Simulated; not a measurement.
# InSn2Te3: a closer look at a trial structure, part 3 of 4

This session takes a relaxed cell of InSn2Te3 and sets out to see whether it has a gap, which orbitals make up the states near it and how charge is shared, tighten the relaxation, compute its phonons and see how the gap depends on the functional.

DFT PBE, scalar-relativistic, plane waves, PAW. The steps go on from the part before.

## (5) Linear response at Γ

input.yaml reads:

```yaml
crystal:
  lattice:
    - [3.7341358098, -6.2352837758, 0.0]
    - [3.7341358098, 6.2352837758, 0.0]
    - [0.0, 0.0, 5.5304654996]
  atoms:
    - { symbol: In, position: [0.0, 0.0, 0.4053700028] }
    - { symbol: Sn, position: [0.2520657673, 0.2520657673, 0.8580127284] }
    - { symbol: Sn, position: [0.7479342327, 0.7479342327, 0.8580127284] }
    - { symbol: Te, position: [0.1666729878, 0.8333270122, 0.030197478] }
    - { symbol: Te, position: [0.8333270122, 0.1666729878, 0.030197478] }
    - { symbol: Te, position: [0.5, 0.5, 0.2798550343] }
basis:
  ecutwfc: 420
kpoints:
  mp_grid: { grid: [6, 6, 8] }
hamiltonian:
  xc: pbe
scf:
  occupations: { method: fermi_dirac, width: 0.15 }
output:
  eigenvalues: true
phonons:
  method: dfpt
  eigenvectors: true
```

On the command line:

```bash
> dft run input.yaml --threads 4 --pin off --max-ram 8192MiB --backend cpu --events-out ev --progress --plain --runs-dir out
```

Standard output:

```text
Warning: RAYON_NUM_THREADS=4 ignored (pool sized by the plan → 4); use --threads N
band count auto-derived: 56 (N_el = 89.0; filled up to band 45; 54 by the electrons, moments and atoms)
Engine: dft, x86_64-unknown-linux-gnu
Pseudopotentials: kind: paw
Pseudopotential: In, paw, valence charge 13, recommended cutoff 420 eV (normal), In.paw
Pseudopotential: Sn, paw, valence charge 14, recommended cutoff 420 eV (normal), Sn.paw
Pseudopotential: Te, paw, valence charge 16, recommended cutoff 420 eV (normal), Te.paw
Functional definition: PBE
  parameter kappa = 0.804
  parameter beta = 0.06672455060314922
  exchange = pbe_x(kappa = kappa, mu = beta*pi^2/3)
  correlation = pbe_c(beta = beta)
Crystal: 6 atoms, lattice volume = 257.536 Å³
Basis set: ecut = 420 eV, 5047 PW (Γ), exchange–correlation on 100×100×80 points (8 copies of the dense FFT grid, shifted against one another)
Bands: 56, of which v1, the nominal top of the filled ones, is band 45 counted from 1 (44 counted from 0)
Symmetry: 4 space group operations
k-points: 148 of 288 (irreducible under 1 space group operation, time reversal used)
Non-local potential: In, projectors of the file, l = 0: 2, l = 1: 2, l = 2: 2, l = 3: 2
Non-local potential: Sn, projectors of the file, l = 0: 2, l = 1: 2, l = 2: 2, l = 3: 2
Non-local potential: Te, projectors of the file, l = 0: 2, l = 1: 2, l = 2: 2, l = 3: 2
PAW form: soft (Blöchl's): semilocal exchange-correlation on the pseudo side does not see the compensation charge
PAW one-centre angular grid: In, 590 points (default); XC on 64 Gauss nodes
PAW one-centre angular grid: Sn, 590 points (default); XC on 64 Gauss nodes
PAW one-centre angular grid: Te, 590 points (default); XC on 64 Gauss nodes
Initial density: superposition of atomic densities (neutral atoms: chi_scale 0, normalization atom), corrected by the library's trained network
Initial wavefunctions: pseudopotential atomic-orbital guess
Functional: x = pbe(κ = 0.804, μ = 0.2195149727645171), c = pbe(β = 0.06672455060314922)
SCF iter   1: F=—  HF=-38586.791174 eV  |F-HF|=—  |Δ(HF+E_count)|=         —  Δρ=1.81e-3  dr2=1.13e-2  ethr=1.77e-3  ⟨swp⟩=8.6  Hψ=35914  notcnv=0
preconditioner: auto → LDOS  [metal: Δε(μ)=0.017 eV  Ē_g=10.585 eV  σ=0.150 eV  W_gap=0.03  n_scr=54 (ndim 8)  ℏωp=14.5 eV  f_vac=0.192  D(μ)=2.29/eV (n_scr^D=8)  β→1.0]
SCF iter   2: F=—  HF=-38586.789698 eV  |F-HF|=—  |Δ(HF+E_count)|=   1.48e-3  Δρ=1.21e-3  dr2=5.97e-3  ethr=1.27e-5  ⟨swp⟩=3.0  Hψ=21289  notcnv=0
SCF iter   3: F=—  HF=-38586.787943 eV  |F-HF|=—  |Δ(HF+E_count)|=   1.76e-3  Δρ=3.84e-4  dr2=1.01e-3  ethr=6.71e-6  ⟨swp⟩=2.0  Hψ=13398  notcnv=0
SCF iter   4: F=—  HF=-38586.787737 eV  |F-HF|=—  |Δ(HF+E_count)|=   2.06e-4  Δρ=1.49e-4  dr2=6.24e-5  ethr=1.13e-6  ⟨swp⟩=2.0  Hψ=14877  notcnv=0
SCF iter   5: F=—  HF=-38586.787723 eV  |F-HF|=—  |Δ(HF+E_count)|=   1.41e-5  Δρ=3.62e-5  dr2=3.12e-6  ethr=7.02e-8  ⟨swp⟩=2.0  Hψ=14901  notcnv=0
SCF iter   6: F=—  HF=-38586.787697 eV  |F-HF|=—  |Δ(HF+E_count)|=   2.60e-5  Δρ=1.34e-5  dr2=6.20e-7  ethr=3.51e-9  ⟨swp⟩=2.0  Hψ=13483  notcnv=0
SCF iter   7: F=—  HF=-38586.787697 eV  |F-HF|=—  |Δ(HF+E_count)|=   3.10e-8  Δρ=3.33e-6  dr2=2.22e-8  ethr=6.97e-10  ⟨swp⟩=2.0  Hψ=13398  notcnv=0
SCF iter   8: F=—  HF=-38586.787697 eV  |F-HF|=—  |Δ(HF+E_count)|=   1.38e-8  Δρ=9.16e-7  dr2=2.11e-9  ethr=2.50e-11  ⟨swp⟩=2.1  Hψ=13063  notcnv=0
SCF iter   9: F=—  HF=-38586.787697 eV  |F-HF|=—  |Δ(HF+E_count)|=   1.38e-9  Δρ=2.48e-7  dr2=1.56e-10  ethr=2.37e-12  ⟨swp⟩=2.0  Hψ=12581  notcnv=0
SCF iter  10: F=—  HF=-38586.787697 eV  |F-HF|=—  |Δ(HF+E_count)|=  9.46e-11  Δρ=6.31e-8  dr2=1.00e-11  ethr=1.00e-12  ⟨swp⟩=6.8  Hψ=43127  notcnv=0
SCF iter  11: F=-38586.787697 eV  HF=-38586.787697 eV  |F-HF|=7.28e-12  |Δ(HF+E_count)|=  7.28e-12  Δρ=2.41e-8  dr2=1.86e-12  ethr=1.00e-12  ⟨swp⟩=6.0  Hψ=34213  notcnv=0
SCF 1 converged in 11 iterations: F = -38586.787697 eV  dr2 = 1.86e-12
DFPT response loops at Γ: preconditioner auto → none (partly filled bands, converged f_vac=0.193); β = 0.50; Broyden in place of MSR1
SCF converged after 11 iterations
Free energy (F): -38586.787697 eV
Harris-Foulkes:  -38586.787697 eV  (|F-HF|=7.28e-12)
Internal energy: -38586.613890 eV  (E = F + TS)
E sigma→0 (E₀):  -38586.700794 eV
Entropy (-TS):   -0.173807 eV (-28.968 meV/atom)
Fermi energy:    5.153983 eV
--- Per-component energies (eV) ---
  E_band       = -1334.061488
  E_kinetic    = 1150.947279
  E_local      = -9748.837100  (includes V_loc(G=0)·N_el)
  E_nonlocal   = -629.257328
  E_hartree    = 5319.509899
  E_xc         = -1351.419003
  E_vxc        = -600.332929  (∫ρ·V_xc dr)
  E_paw        = -26409.413968  (= ΣΔE_a)
  E_vpaw       = -2145.600653  (= ΣTr[D̂ρ^β])
  E_aug_tail   = -0.000544  (compensation charges beyond the density's cutoff)
  E_ewald      = -6918.143127
  E_smearing   = -0.173807  (= −TS)
  E_closure    = -0.000000  (closes the sum)
  Σ components = -38586.787697   (vs F -38586.787697, Δ=0.00e0)
--- Band table (eV; the first three rows and the last of 148) ---
  k-point 0: bands = ["-31.2589", "-31.2586", "-31.2557", "-31.2546", "-31.2401", "-31.2394", "-31.2359", "-31.2357", "-31.2342", "-31.2336", "-31.1301", "-31.1299", "-30.9881", "-30.9423", "-30.9110", "-16.2555", "-16.2525", "-16.2340", "-16.2329", "-16.2222", "-16.2127", "-16.2087", "-16.2085", "-16.2043", "-16.1840", "-9.2818", "-9.2671", "-9.2659", "-9.2289", "-9.2210", "-6.4207", "-5.1744", "-5.1132", "-1.6782", "-1.2713", "0.6652", "1.9771", "2.2334", "2.6609", "2.6957", "3.6475", "3.8561", "4.3446", "4.5388", "4.8237", "6.0440", "6.8886", "7.6816", "8.0409", "8.1816", "8.2590", "8.5854", "9.9937", "10.6201", "10.9546", "11.0173"]
  k-point 1: bands = ["-31.2589", "-31.2586", "-31.2557", "-31.2546", "-31.2401", "-31.2394", "-31.2359", "-31.2357", "-31.2342", "-31.2336", "-31.1301", "-31.1299", "-30.9881", "-30.9423", "-30.9110", "-16.2555", "-16.2525", "-16.2342", "-16.2329", "-16.2222", "-16.2126", "-16.2087", "-16.2086", "-16.2043", "-16.1840", "-9.2801", "-9.2680", "-9.2675", "-9.2288", "-9.2198", "-6.3998", "-5.1650", "-5.1037", "-1.6354", "-1.3810", "0.4243", "2.1529", "2.2448", "2.6834", "2.7191", "3.4432", "3.5244", "4.5820", "4.6649", "4.8131", "6.5380", "6.8995", "7.7080", "8.0675", "8.1652", "8.3018", "8.6721", "10.1971", "10.4127", "10.7468", "11.0420"]
  k-point 2: bands = ["-31.2589", "-31.2586", "-31.2557", "-31.2546", "-31.2401", "-31.2394", "-31.2359", "-31.2357", "-31.2342", "-31.2336", "-31.1301", "-31.1299", "-30.9881", "-30.9423", "-30.9110", "-16.2555", "-16.2524", "-16.2346", "-16.2329", "-16.2221", "-16.2122", "-16.2086", "-16.2086", "-16.2044", "-16.1838", "-9.2764", "-9.2712", "-9.2705", "-9.2286", "-9.2165", "-6.3469", "-5.1419", "-5.0811", "-1.6556", "-1.5238", "0.1774", "1.7210", "2.2728", "2.7285", "2.7667", "3.2837", "3.6059", "4.6564", "4.7734", "5.0763", "7.1971", "7.4110", "7.5193", "7.9491", "8.0529", "8.9193", "8.9724", "10.0108", "10.4669", "10.5585", "10.9716"]
  k-point 147: bands = ["-31.2592", "-31.2583", "-31.2555", "-31.2547", "-31.2401", "-31.2394", "-31.2360", "-31.2356", "-31.2339", "-31.2338", "-31.1301", "-31.1299", "-30.9881", "-30.9423", "-30.9110", "-16.2555", "-16.2523", "-16.2352", "-16.2330", "-16.2221", "-16.2117", "-16.2087", "-16.2086", "-16.2044", "-16.1836", "-9.2774", "-9.2739", "-9.2718", "-9.2283", "-9.2112", "-6.0753", "-5.3376", "-5.1050", "-2.0669", "-1.4294", "0.0981", "1.5913", "1.9961", "2.4022", "3.2165", "3.5498", "4.0368", "4.2226", "4.9576", "5.9727", "7.0017", "7.7032", "7.7071", "7.9750", "8.2213", "8.4773", "9.4198", "10.1656", "10.4934", "10.8473", "10.9558"]
--- Phonons (Γ-DFPT): 12 representative perturbations + reference, on 148 of 288 k-points (Σ response iterations 37) ---
  k mesh reduced under 1 symmetry operation, with k and −k counted as one. Each operation leaves every solved perturbation unchanged. A smaller set is not used because it would not reduce the number of displacements times k-points to solve
  ASR residual: 3.177e-4 → 0.000e0 eV/Å²; symmetrization residual: 8.484e-5 eV/Å²
  ASR residual per site (eV/Å²): 3.18e-4 1.79e-4 1.79e-4 1.46e-4 1.46e-4 4.05e-5
  Γ frequencies (cm⁻¹): 0.00 0.00 0.00 29.63 34.74 43.28 44.22 52.21 65.32 85.06 96.53 103.45 105.10 112.99 114.44 140.67 149.71 155.91
  non-analytic LO–TO correction: not included (Born effective charges unavailable; polar crystals: no LO–TO splitting at Γ)
```

It took 36 min on 4 threads of Intel Xeon at 2.50GHz (Skylake/Cascade Lake), shared host; peak memory 5.4 GiB.

The optical modes at Γ, the three translations left out (i: imaginary):

| cm⁻¹ | modes |
| --- | --- |
| 30 | 1 |
| 35 | 1 |
| 43 | 1 |
| 44 | 1 |
| 52 | 1 |
| 65 | 1 |
| 85 | 1 |
| 97 | 1 |
| 103 | 1 |
| 105 | 1 |
| 113 | 1 |
| 114 | 1 |
| 141 | 1 |
| 150 | 1 |
| 156 | 1 |

Displacements in the lowest optical mode (30 cm⁻¹), eigenvector over the root of the mass, scaled so that the longest move is 1.

| atom | x | y | z |
| --- | --- | --- | --- |
| In1 | 0.00 | 0.00 | 0.00 |
| Sn2 | 0.00 | 0.96 | 0.00 |
| Sn3 | 0.00 | -0.96 | 0.00 |
| Te4 | 1.00 | 0.00 | 0.00 |
| Te5 | -1.00 | 0.00 | 0.00 |
| Te6 | 0.00 | 0.00 | 0.00 |

Displacements in the highest mode (156 cm⁻¹), eigenvector over the root of the mass, scaled so that the longest move is 1.

| atom | x | y | z |
| --- | --- | --- | --- |
| In1 | 0.00 | 0.00 | -1.00 |
| Sn2 | -0.52 | 0.00 | 0.54 |
| Sn3 | 0.52 | 0.00 | 0.54 |
| Te4 | 0.00 | 0.82 | -0.03 |
| Te5 | 0.00 | -0.82 | -0.03 |
| Te6 | 0.00 | 0.00 | -0.04 |

(Part 3 of 4 ends here.)
